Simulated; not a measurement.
# ZnSb2P4: from a guess to a relaxed structure, part 2 of 2

Aim: relax a trial structure of ZnSb2P4 and see where it ends.

DFT PBE, scalar-relativistic, plane waves, PAW. The steps go on from the part before.

## Step 4: Final relaxation

The end of the coarse run is made exact in the group found at a tolerance of 0.06 Å and reduced to its primitive cell.

Input file input.yaml:

```yaml
crystal:
  lattice:
    - [8.5485011162, 0.0, 0.0]
    - [-4.2742505581, 7.4032191309, 0.0]
    - [0.0, 0.0, 4.2273605351]
  atoms:
    - { symbol: Zn, position: [0.0, 0.0, 0.0] }
    - { symbol: Sb, position: [0.3333333333, 0.6666666667, 0.5] }
    - { symbol: Sb, position: [0.6666666667, 0.3333333333, 0.5] }
    - { symbol: P, position: [0.5, 0.0, 0.5] }
    - { symbol: P, position: [0.0, 0.5, 0.5] }
    - { symbol: P, position: [0.5, 0.5, 0.5] }
    - { symbol: P, position: [0.0, 0.0, 0.5] }
basis:
  ecutwfc: 420
kpoints:
  mp_grid: { grid: [6, 6, 10] }
hamiltonian:
  xc: pbe
scf:
  occupations: { method: gaussian, width: 0.1 }
output:
  forces: true
  stress: true
  eigenvalues: true
  write_density: true
  write_potential: true
  elf: true
  volumetric_format: npy
relax:
  adjacent_minimum: "off"
  f_tol: 0.01
  max_steps: 80
  cell: { stress_tol: 0.05 }
```

The run is started by

```
$ dft run input.yaml --threads 1 --pin off --max-ram 2560MiB --backend cpu --events-out ev --progress --plain --runs-dir out
```

The log of the run:

```text
Warning: RAYON_NUM_THREADS=1 ignored (pool sized by the plan → 1); use --threads N
[... 10 set-up lines as earlier in the session ...]
Crystal: 7 atoms, lattice volume = 267.535 Å³
Basis set: ecut = 420 eV, 5217 PW (Γ), exchange–correlation on 120×120×60 points (8 copies of the dense FFT grid, shifted against one another)
Bands: 38, of which v1, the nominal top of the filled ones, is band 31 counted from 1 (30 counted from 0)
[... 1 set-up line as earlier in the session ...]
Space group: P6/mmm (ITA 191), of the structure as read, at distance tolerance 6.4e-5 Å
k-points: 42 of 360
[... 10 set-up lines as earlier in the session ...]
SCF iter   1: F=—  HF=-19302.704768 eV  |F-HF|=—  |Δ(HF+E_count)|=         —  Δρ=4.22e-3  dr2=6.58e-2  ethr=1.77e-3  ⟨swp⟩=8.8  Hψ=7925  notcnv=0
preconditioner: auto → LDOS  [metal: Δε(μ)=0.016 eV  Ē_g=7.253 eV  σ=0.100 eV  W_gap=0.09  n_scr=44 (ndim 8)  ℏωp=14.7 eV  f_vac=0.125  D(μ)=8.73/eV (n_scr^D=68)  β→1.0]
SCF iter   2: F=—  HF=-19302.693867 eV  |F-HF|=—  |Δ(HF+E_count)|=   1.09e-2  Δρ=1.36e-3  dr2=5.82e-3  ethr=1.06e-4  ⟨swp⟩=2.1  Hψ=2903  notcnv=0  defer=41
SCF iter   3: F=—  HF=-19302.693916 eV  |F-HF|=—  |Δ(HF+E_count)|=   4.83e-5  Δρ=3.34e-4  dr2=5.16e-4  ethr=9.39e-6  ⟨swp⟩=2.0  Hψ=2324  notcnv=0  defer=41
SCF iter   4: F=—  HF=-19302.694049 eV  |F-HF|=—  |Δ(HF+E_count)|=   1.34e-4  Δρ=3.89e-4  dr2=2.35e-4  ethr=8.33e-7  ⟨swp⟩=2.1  Hψ=2330  notcnv=0  defer=41
SCF iter   5: F=—  HF=-19302.693952 eV  |F-HF|=—  |Δ(HF+E_count)|=   9.73e-5  Δρ=9.12e-5  dr2=2.18e-5  ethr=3.79e-7  ⟨swp⟩=2.0  Hψ=2138  notcnv=0  defer=41
SCF iter   6: F=—  HF=-19302.693792 eV  |F-HF|=—  |Δ(HF+E_count)|=   1.60e-4  Δρ=2.17e-5  dr2=2.25e-6  ethr=3.52e-8  ⟨swp⟩=2.0  Hψ=2339  notcnv=0  defer=41
SCF iter   7: F=—  HF=-19302.693793 eV  |F-HF|=—  |Δ(HF+E_count)|=   7.88e-7  Δρ=5.65e-6  dr2=1.21e-7  ethr=3.63e-9  ⟨swp⟩=2.0  Hψ=2347  notcnv=0  defer=41
SCF iter   8: F=-19302.693793 eV  HF=-19302.693793 eV  |F-HF|=3.64e-12  |Δ(HF+E_count)|=   4.71e-8  Δρ=1.24e-6  dr2=6.88e-9  ethr=1.61e-10  ⟨swp⟩=16.6  Hψ=12507  notcnv=0
SCF 1 converged in 8 iterations: F = -19302.693793 eV  dr2 = 6.88e-9
relax step   1: F+E_penalty+E_count = -19302.69379313 eV  Δ(F+E_penalty+E_count) = +0.000e0 eV  max|allowed force component| = 7.930e-17 eV/Å  Δτ_max = 0.0000 Å  P = +0.111 GPa  Ω = 267.535 Å³  (8 SCF iters, dr2 threshold 1.00e-7 eV, accepted)
Crystal: 7 atoms, lattice volume = 268.234 Å³
Basis set: ecut = 420 eV, 5253 PW (Γ), exchange–correlation on 120×120×60 points (8 copies of the dense FFT grid, shifted against one another)
[... 2 set-up lines as earlier in the session ...]
iter 1 solved again at ethr=2.53e-6 eV; its pass at ethr=3.10e-3 eV (dr2=1.57e-3 eV) is discarded
SCF iter   1: F=—  HF=-19302.694892 eV  |F-HF|=—  |Δ(HF+E_count)|=         —  Δρ=3.45e-4  dr2=1.57e-3  ethr=2.53e-6  ⟨swp⟩=2.0  Hψ=7659  notcnv=0
preconditioner: auto → LDOS  [metal: Δε(μ)=0.017 eV  Ē_g=7.239 eV  σ=0.100 eV  W_gap=0.09  n_scr=44 (ndim 8)  ℏωp=14.7 eV  f_vac=0.114  D(μ)=9.07/eV (n_scr^D=68)  β→1.0]
SCF iter   2: F=—  HF=-19302.694780 eV  |F-HF|=—  |Δ(HF+E_count)|=   1.13e-4  Δρ=1.59e-4  dr2=4.61e-5  ethr=2.53e-6  ⟨swp⟩=2.0  Hψ=1819  notcnv=0
SCF iter   3: F=—  HF=-19302.694612 eV  |F-HF|=—  |Δ(HF+E_count)|=   1.67e-4  Δρ=1.52e-4  dr2=3.30e-5  ethr=7.44e-8  ⟨swp⟩=2.6  Hψ=2435  notcnv=0
SCF iter   4: F=—  HF=-19302.694595 eV  |F-HF|=—  |Δ(HF+E_count)|=   1.75e-5  Δρ=2.74e-5  dr2=2.23e-6  ethr=5.32e-8  ⟨swp⟩=2.0  Hψ=2057  notcnv=0
SCF iter   5: F=-19302.694594 eV  HF=-19302.694594 eV  |F-HF|=5.24e-8  |Δ(HF+E_count)|=   3.88e-7  Δρ=5.24e-6  dr2=9.87e-8  ethr=3.86e-10  ⟨swp⟩=11.6  Hψ=13829  notcnv=0
SCF 2 converged in 5 iterations: F = -19302.694594 eV  dr2 = 9.87e-8
relax step   2: F+E_penalty+E_count = -19302.69459438 eV  Δ(F+E_penalty+E_count) = -8.013e-4 eV  max|allowed force component| = 3.065e-16 eV/Å  Δτ_max = 0.0000 Å  P = +0.040 GPa  Ω = 268.234 Å³  energy of the carried Pulay correction = -9.377e-5 eV  (5 SCF iters, dr2 threshold 2.40e-7 eV, accepted)
Crystal: 7 atoms, lattice volume = 268.676 Å³
Basis set: ecut = 420 eV, 5265 PW (Γ), exchange–correlation on 120×120×60 points (8 copies of the dense FFT grid, shifted against one another)
iter 1 solved again at ethr=2.25e-6 eV; its pass at ethr=3.10e-3 eV (dr2=1.39e-3 eV) is discarded
SCF iter   1: F=—  HF=-19302.695065 eV  |F-HF|=—  |Δ(HF+E_count)|=         —  Δρ=3.25e-4  dr2=1.40e-3  ethr=2.25e-6  ⟨swp⟩=2.3  Hψ=7664  notcnv=0
preconditioner: auto → LDOS  [metal: Δε(μ)=0.010 eV  Ē_g=7.235 eV  σ=0.100 eV  W_gap=0.06  n_scr=44 (ndim 8)  ℏωp=14.7 eV  f_vac=0.114  D(μ)=9.24/eV (n_scr^D=68)  β→1.0]
SCF iter   2: F=—  HF=-19302.694969 eV  |F-HF|=—  |Δ(HF+E_count)|=   9.66e-5  Δρ=1.51e-4  dr2=4.04e-5  ethr=2.25e-6  ⟨swp⟩=2.0  Hψ=1777  notcnv=0
SCF iter   3: F=—  HF=-19302.694803 eV  |F-HF|=—  |Δ(HF+E_count)|=   1.65e-4  Δρ=1.44e-4  dr2=3.04e-5  ethr=6.52e-8  ⟨swp⟩=2.5  Hψ=2452  notcnv=0
SCF iter   4: F=—  HF=-19302.694788 eV  |F-HF|=—  |Δ(HF+E_count)|=   1.57e-5  Δρ=2.98e-5  dr2=2.83e-6  ethr=4.91e-8  ⟨swp⟩=2.0  Hψ=2030  notcnv=0
SCF iter   5: F=—  HF=-19302.694787 eV  |F-HF|=—  |Δ(HF+E_count)|=   5.41e-7  Δρ=5.95e-6  dr2=1.36e-7  ethr=4.56e-9  ⟨swp⟩=2.0  Hψ=2018  notcnv=0
SCF iter   6: F=-19302.694787 eV  HF=-19302.694787 eV  |F-HF|=1.82e-9  |Δ(HF+E_count)|=   2.11e-8  Δρ=9.54e-7  dr2=4.33e-9  ethr=8.12e-11  ⟨swp⟩=11.4  Hψ=11635  notcnv=0
SCF 3 converged in 6 iterations: F = -19302.694787 eV  dr2 = 4.33e-9
relax step   3: F+E_penalty+E_count = -19302.69478722 eV  Δ(F+E_penalty+E_count) = -1.928e-4 eV  max|allowed force component| = 4.758e-16 eV/Å  Δτ_max = 0.0000 Å  P = +0.001 GPa  Ω = 268.676 Å³  energy of the carried Pulay correction = -1.529e-4 eV  (6 SCF iters, dr2 threshold 5.03e-8 eV, accepted)
Initial wavefunctions: pseudopotential atomic-orbital guess (no wavefunctions were taken with the density)
iter 1 solved again at ethr=6.01e-7 eV; its pass at ethr=3.10e-3 eV (dr2=3.73e-4 eV) is discarded
SCF iter   1: F=—  HF=-19302.694375 eV  |F-HF|=—  |Δ(HF+E_count)|=         —  Δρ=5.87e-5  dr2=2.40e-7  ethr=6.01e-7  ⟨swp⟩=4.0  Hψ=12027  notcnv=0
eigensolver tolerance schedule: the retry pair's looser diagonalisation over-reported the residual by 1554.48 of it (diagonalisation noise at 0.43 of the residual, at the tolerance the schedule requests for it); recorded, not acted on — ethr = c·dr2/N_el stays at c = 1.0e-1
preconditioner: auto → LDOS  [metal: Δε(μ)=0.006 eV  Ē_g=7.235 eV  σ=0.100 eV  W_gap=0.03  n_scr=44 (ndim 8)  ℏωp=14.7 eV  f_vac=0.114  D(μ)=9.25/eV (n_scr^D=68)  β→1.0]
SCF iter   2: F=—  HF=-19302.694944 eV  |F-HF|=—  |Δ(HF+E_count)|=   5.69e-4  Δρ=4.83e-6  dr2=5.70e-8  ethr=3.86e-10  ⟨swp⟩=3.5  Hψ=3945  notcnv=0
SCF iter   3: F=—  HF=-19302.694944 eV  |F-HF|=—  |Δ(HF+E_count)|=   7.52e-8  Δρ=2.47e-6  dr2=1.16e-8  ethr=9.19e-11  ⟨swp⟩=2.0  Hψ=2888  notcnv=0
SCF iter   4: F=—  HF=-19302.694944 eV  |F-HF|=—  |Δ(HF+E_count)|=   8.28e-8  Δρ=1.66e-6  dr2=5.76e-9  ethr=1.88e-11  ⟨swp⟩=2.5  Hψ=3030  notcnv=0
SCF iter   5: F=—  HF=-19302.694944 eV  |F-HF|=—  |Δ(HF+E_count)|=   5.94e-9  Δρ=7.59e-7  dr2=1.58e-9  ethr=9.28e-12  ⟨swp⟩=2.7  Hψ=2970  notcnv=0
SCF iter   6: F=—  HF=-19302.694944 eV  |F-HF|=—  |Δ(HF+E_count)|=  2.69e-10  Δρ=2.98e-7  dr2=2.24e-10  ethr=2.54e-12  ⟨swp⟩=2.7  Hψ=3020  notcnv=0
SCF iter   7: F=-19302.694944 eV  HF=-19302.694944 eV  |F-HF|=3.64e-12  |Δ(HF+E_count)|=  2.91e-11  Δρ=5.07e-8  dr2=1.46e-11  ethr=1.00e-12  ⟨swp⟩=9.3  Hψ=9617  notcnv=0
SCF 4 converged in 7 iterations: F = -19302.694944 eV  dr2 = 1.46e-11
relax step   4: F+E_penalty+E_count = -19302.69494416 eV  Δ(F+E_penalty+E_count) = -1.569e-4 eV  max|allowed force component| = 4.573e-16 eV/Å  Δτ_max = 0.0000 Å  P = +0.001 GPa  Ω = 268.676 Å³  stress off target by 4.91e-3 GPa  SCF on the basis re-selected at this cell (its energy is not comparable with the rows above)  (7 SCF iters)
basis re-selected at this cell: Δ(F+E_penalty+E_count) = -1.569e-4 eV, ΔP = +0.000 GPa vs the last step (what re-selecting the basis moved, of the pressure what is left beyond the Pulay correction that the steps carried, after the strain that the cell walked since its last selection, with what the two solves' SCF thresholds leave and, on support functions, any second-order correction that the steps lacked; it is no measure of the basis error at this ecutwfc). This SCF's stress stands 4.91e-3 GPa from its target on what of the cell is left free (relax.cell.stress_tol is 5.00e-2 GPa) and its largest allowed force component is 4.57e-16 eV/Å (relax.f_tol is 1.00e-2 eV/Å): within both
SCF converged after 7 iterations
Free energy (F): -19302.694944 eV
Harris-Foulkes:  -19302.694944 eV  (|F-HF|=3.64e-12)
Internal energy: -19302.648704 eV  (E = F + TS)
E sigma→0 (E₀):  -19302.671824 eV
Entropy (-TS):   -0.046241 eV (-6.606 meV/atom)
Fermi energy:    2.243629 eV
--- Per-component energies (eV) ---
  E_band       = -666.350497
  E_kinetic    = 810.508947
  E_local      = -7393.467991  (includes V_loc(G=0)·N_el)
  E_nonlocal   = 1472.271869
  E_hartree    = 3163.791999
  E_xc         = -648.899484
  E_vxc        = -472.097232  (∫ρ·V_xc dr)
  E_paw        = -13253.166934  (= ΣΔE_a)
  E_vpaw       = -1411.149727  (= ΣTr[D̂ρ^β])
  E_aug_tail   = -0.000351  (compensation charges beyond the density's cutoff)
  E_ewald      = -3453.686758
  E_smearing   = -0.046241  (= −TS)
  E_closure    = 0.000000  (closes the sum)
  Σ components = -19302.694944   (vs F -19302.694944, Δ=0.00e0)
--- Forces (eV/Å), atoms counted from 1 ---
  atom   1  Zn     0.00000000    -0.00000000     0.00000000
  atom   2  Sb     0.00000000    -0.00000000    -0.00000000
  atom   3  Sb    -0.00000000     0.00000000     0.00000000
  atom   4  P      0.00000000     0.00000000    -0.00000000
  atom   5  P     -0.00000000     0.00000000     0.00000000
  atom   6  P     -0.00000000    -0.00000000     0.00000000
  atom   7  P      0.00000000    -0.00000000     0.00000000
  max |Σ_I F_I| component: 7.40e-17 eV/Å
--- Stress (GPa, compression-positive) ---
       -0.000387       0.000000      -0.000000
        0.000000      -0.000387      -0.000000
       -0.000000      -0.000000       0.004910
  P = ⅓ Tr σ = 0.0014 GPa (0.014 kbar)
--- Band table (eV; the first three rows and the last of 42) ---
  k-point 0: bands = ["-26.9446", "-26.9446", "-26.9425", "-26.9425", "-26.9107", "-26.9092", "-26.8867", "-26.8867", "-26.8866", "-26.8866", "-9.6326", "-8.4426", "-7.8554", "-7.4707", "-7.4707", "-5.0845", "-5.0845", "-4.8875", "-4.8875", "-4.3659", "-2.4523", "-2.2355", "-2.2355", "-0.1432", "0.6668", "0.6668", "0.7992", "2.2066", "2.2066", "2.2809", "2.4574", "2.4574", "2.7059", "3.6711", "3.6711", "3.7444", "5.5485", "5.9722"]
  k-point 1: bands = ["-26.9446", "-26.9446", "-26.9425", "-26.9425", "-26.9104", "-26.9088", "-26.8868", "-26.8868", "-26.8866", "-26.8866", "-9.6140", "-8.3662", "-7.8336", "-7.4565", "-7.4565", "-5.0932", "-5.0932", "-4.8873", "-4.8873", "-4.4450", "-2.4301", "-2.2195", "-2.2195", "-0.5142", "0.5742", "0.7272", "0.7272", "2.2452", "2.2452", "2.2961", "2.2961", "2.2969", "2.4111", "3.6968", "3.6968", "4.3234", "5.6597", "5.7525"]
  k-point 2: bands = ["-26.9446", "-26.9446", "-26.9425", "-26.9425", "-26.9094", "-26.9078", "-26.8871", "-26.8871", "-26.8869", "-26.8869", "-9.5643", "-8.1414", "-7.7750", "-7.4187", "-7.4187", "-5.1158", "-5.1158", "-4.8865", "-4.8865", "-4.6982", "-2.3697", "-2.1770", "-2.1770", "-1.1947", "0.0693", "0.8925", "0.8925", "1.7882", "1.9198", "1.9198", "2.3396", "2.3586", "2.3586", "3.7659", "3.7659", "5.3366", "5.6260", "5.8435"]
  k-point 41: bands = ["-26.9447", "-26.9435", "-26.9435", "-26.9423", "-26.9059", "-26.9059", "-26.8877", "-26.8876", "-26.8876", "-26.8875", "-8.9302", "-8.9302", "-7.3386", "-7.0568", "-5.9964", "-5.1797", "-5.1797", "-5.1182", "-5.1182", "-4.8846", "-4.8846", "-2.1288", "-1.9288", "-0.5305", "-0.5305", "0.9464", "0.9464", "1.0650", "1.1292", "2.0818", "2.0818", "2.8229", "2.8229", "2.9007", "2.9007", "5.4442", "5.4442", "5.7444"]
--- Relaxed structure (3 steps of the walk, 3 accepted, 1 SCFs on fresh bases) ---
  F+E_penalty+E_count = -19302.69494416 eV   max|allowed force component| = 4.573e-16 eV/Å   (the final SCF, on the basis selected at the relaxed cell)
  cell:  # Å, volume = 268.6760 Å³
    - [8.54779452473111, -3.4067681081719627e-33, 1.0646150338037382e-35]
    - [-4.273897262365555, 7.4026072047466736, -1.3440078820249994e-34]
    - [5.264679173346516e-36, -7.370550842685122e-35, 4.246098434368551]
  atoms:
    - { symbol: Zn, position: [-4.052917097351974e-34, 6.441750948845849e-34, 0.0] }
    - { symbol: Sb, position: [0.3333333333333333, 0.6666666666666667, 0.5] }
    - { symbol: Sb, position: [0.6666666666666666, 0.3333333333333333, 0.5] }
    - { symbol: P, position: [0.5, 3.6668428478045602e-34, 0.5] }
    - { symbol: P, position: [-2.7755575615628914e-17, 0.49999999999999994, 0.5] }
    - { symbol: P, position: [0.5, 0.49999999999999994, 0.5] }
    - { symbol: P, position: [3.1996400672638075e-34, -1.8829733542780173e-34, 0.5] }
```

Wall time 40 s (1 thread of AMD EPYC 9R45 (Zen 5), shared host); peak memory 0.77 GiB.

Step by step:

```
step  energy from step 1 (eV/cell)  largest force component (eV/Å)  pressure (GPa)  volume (Å³)
   1                        0.0000                          0.0000            0.11       267.53
   2                       -0.0008                          0.0000            0.04       268.23
   3                       -0.0010                          0.0000            0.00       268.68
   4                       -0.0012                          0.0000            0.00       268.68
```

Step 1 is the start. Step 4 repeats the geometry before it on a plane-wave basis chosen anew for that cell, so its energy need not be comparable with the rows above.

|  | before | after | change |
| --- | --- | --- | --- |
| a (Å) | 8.549 | 8.548 | 0.0 % |
| b (Å) | 8.549 | 8.548 | 0.0 % |
| c (Å) | 4.227 | 4.246 | +0.4 % |
| volume (Å³/atom) | 38.22 | 38.38 | +0.4 % |
| shortest distance (Å) | 2.114 | 2.123 | +0.4 % |
| space group (0.01 Å) | P6/mmm | P6/mmm | same |

The run keeps the 24 symmetry operations of the start, so it could not have lowered the symmetry.

Density in a lattice plane of the grid's cell (edges 8.55 and 8.55 Å, at 0.500 of the third edge), which holds Sb and P.

Ten even steps from ' ' (0.02 e/Å³) to '@' (19.47 e/Å³):
```
                                                
                                                
                                                
                                                
                  ..                            
              ::##**..                          
            ..**@@--                            
            ..::::                              
                                                
                                                
                                                
                                ::::..          
                              --@@**..          
                            ..**##::            
                              ..                
                                                
                                                
                                                
                                                
                                                
```
Columns run along the first of these edges and rows up along the second, over one cell in 24 and 20 even steps from the bottom left corner. Atoms in the plane (fractional): Sb at (0.33, 0.67), Sb at (0.67, 0.33), P at (0.50, 0.00), P at (0.00, 0.50), P at (0.50, 0.50), P at (0.00, 1.00).

ELF in the same plane.

Ten even steps from ' ' (0.00) to '@' (0.90):
```
..##%%##--  ..++%%@@##..::%%@@%%==  ..==%%@@**..
@@%%##==    ..++##%%%%%%%%%%##==..  ..**%%@@%%%%
%%**--      ..--++**####**==::      ..++##%%%%%%
--..      ..::============--..        ::++****++
  ........::----::..::------......      ..::..  
==****++====--..    ..--====++****--..        ..
@@@@%%##++--..      --==**##@@@@%%++..      --##
@@@@%%%%**--::  ..--==##%%@@@@@@%%++..  ..--##@@
--..**%%**--------++####::::%%@@##--::::--**%%%%
  ..####++==--==++##%%..  ..%%##++==--==++####..
--%%%%**--::::--##@@%%::::####++--------**%%**..
@@@@##--..  ..++%%@@@@@@%%##==--..  ::--**%%%%@@
@@##--      ..++%%@@@@##**==--      ..--++##%%@@
==..        ..--****++====--..    ..--====++****
    ..::..      ......------::..::----::........
--++****++::        ..--============::..      ..
%%%%%%%%##++..      ::==**####**++--..      --**
@@%%%%@@%%**..  ..==##%%%%%%%%%%##++..    ==##%%
....**@@%%==..  ==%%@@%%::..##@@%%++..  --##%%##
    ##%%##::  --%%@@@@..  ..@@@@%%--  ::##%%##  
```
Columns run along the first of these edges and rows up along the second, over one cell in 24 and 20 even steps from the bottom left corner. Atoms in the plane (fractional): Sb at (0.33, 0.67), Sb at (0.67, 0.33), P at (0.50, 0.00), P at (0.00, 0.50), P at (0.50, 0.50), P at (0.00, 1.00).

Both are smooth fields of the valence electrons: close to the nuclei they are not physical.

Outside the cores ELF peaks at 0.90 beside P, off the lines to its neighbours, 0.9 Å from P; 0.86 on the P–Zn line, 0.8 Å from P; 0.63 beside Sb, off the lines to its neighbours, 1.4 Å from Sb.

## Step 5: Variant: occupations.method fermi_dirac, occupations.width 0.025, preconditioner kerker

Input file input.yaml:

```yaml
crystal:
  lattice:
    - [8.5477945247, 0.0, 0.0]
    - [-4.2738972624, 7.4026072047, 0.0]
    - [0.0, 0.0, 4.2460984344]
  atoms:
    - { symbol: Zn, position: [0.0, 0.0, 0.0] }
    - { symbol: Sb, position: [0.3333333333, 0.6666666667, 0.5] }
    - { symbol: Sb, position: [0.6666666667, 0.3333333333, 0.5] }
    - { symbol: P, position: [0.5, 0.0, 0.5] }
    - { symbol: P, position: [0.0, 0.5, 0.5] }
    - { symbol: P, position: [0.5, 0.5, 0.5] }
    - { symbol: P, position: [0.0, 0.0, 0.5] }
basis:
  ecutwfc: 420
kpoints:
  mp_grid: { grid: [6, 6, 10] }
hamiltonian:
  xc: pbe
scf:
  occupations: { method: fermi_dirac, width: 0.025 }
  mixing: { preconditioner: kerker }
output:
  forces: true
  eigenvalues: true
  stress: true
```

The run is started by

```
$ dft run input.yaml --threads 1 --pin off --max-ram 2560MiB --backend cpu --events-out ev --progress --plain --runs-dir out
```

The log of the run, cut to the lines that bear on the results:

```text
Warning: RAYON_NUM_THREADS=1 ignored (pool sized by the plan → 1); use --threads N
[...]
[... 5 set-up lines as earlier in the session ...]
[...]
Crystal: 7 atoms, lattice volume = 268.676 Å³
Basis set: ecut = 420 eV, 5265 PW (Γ), exchange–correlation on 120×120×60 points (8 copies of the dense FFT grid, shifted against one another)
Bands: 38, of which v1, the nominal top of the filled ones, is band 31 counted from 1 (30 counted from 0)
[... 1 set-up line as earlier in the session ...]
Space group: P6/mmm (ITA 191), of the structure as read, at distance tolerance 6.5e-5 Å
k-points: 42 of 360
[...]
SCF iter  10: F=-19302.681137 eV  HF=-19302.681137 eV  |F-HF|=4.83e-9  |Δ(HF+E_count)|=   2.40e-7  Δρ=2.08e-6  dr2=1.95e-8  ethr=1.61e-10  ⟨swp⟩=11.4  Hψ=7377  notcnv=0
[...]
SCF converged after 10 iterations
Free energy (F): -19302.681137 eV
[...]
E sigma→0 (E₀):  -19302.671355 eV
Entropy (-TS):   -0.019564 eV (-2.795 meV/atom)
Fermi energy:    2.246920 eV
[...]
--- Forces (eV/Å), atoms counted from 1 ---
  atom   1  Zn     0.00000000    -0.00000000     0.00000000
  atom   2  Sb     0.00000000     0.00000000     0.00000000
  atom   3  Sb     0.00000000     0.00000000     0.00000000
  atom   4  P      0.00000000    -0.00000000     0.00000000
  atom   5  P      0.00000000     0.00000000     0.00000000
  atom   6  P      0.00000000     0.00000000     0.00000000
  atom   7  P     -0.00000000     0.00000000     0.00000000
[...]
--- Stress (GPa, compression-positive) ---
        0.025922      -0.000000       0.000000
       -0.000000       0.025922       0.000000
        0.000000       0.000000      -0.095481
  P = ⅓ Tr σ = -0.0145 GPa (-0.145 kbar)
--- Band table (eV; the first three rows and the last of 42) ---
[...]
```

It took 11 s on 1 thread of AMD EPYC 9R45 (Zen 5), shared host; peak memory 0.7 GiB.

```csv
run,ending,energy change,pressure (GPa),gap (eV),force (eV/Å),cycles,time
step 4,converged,0,0.0,0.00,0.00,-,40 s
variant,converged,+0.1 meV/atom (σ→0),0.0,0.00,0.00,10,11 s
```

Changing the smearing and mixing leaves the energy as it was (+0.1 meV/atom).

## Step 6: What came out

This closing draws on all 2 parts. Changes of volume or cell count from the first structure of part 1.

| quantity | value |
| --- | --- |
| symmetry at the end (tolerance 0.05 Å) | space group P6/mmm (No. 191) |
| conventional cell | a = 8.548 Å, b = 8.548 Å, c = 4.246 Å, α = 90.00°, β = 90.00°, γ = 120.00° |
| volume | 38.38 Å³/atom |
| energy over the elements, black P | +1.15 eV/atom |
| gap on the mesh | none (metal) |

The space group P6/mmm (No. 191) is kept, and the volume per atom grows by 50.7 % from the first guess. The formation energy is positive, so the separate elements lie lower. No finished test with a distortion of lower symmetry is shown, so the end may be a saddle point. The runs treat Sb without spin-orbit coupling.
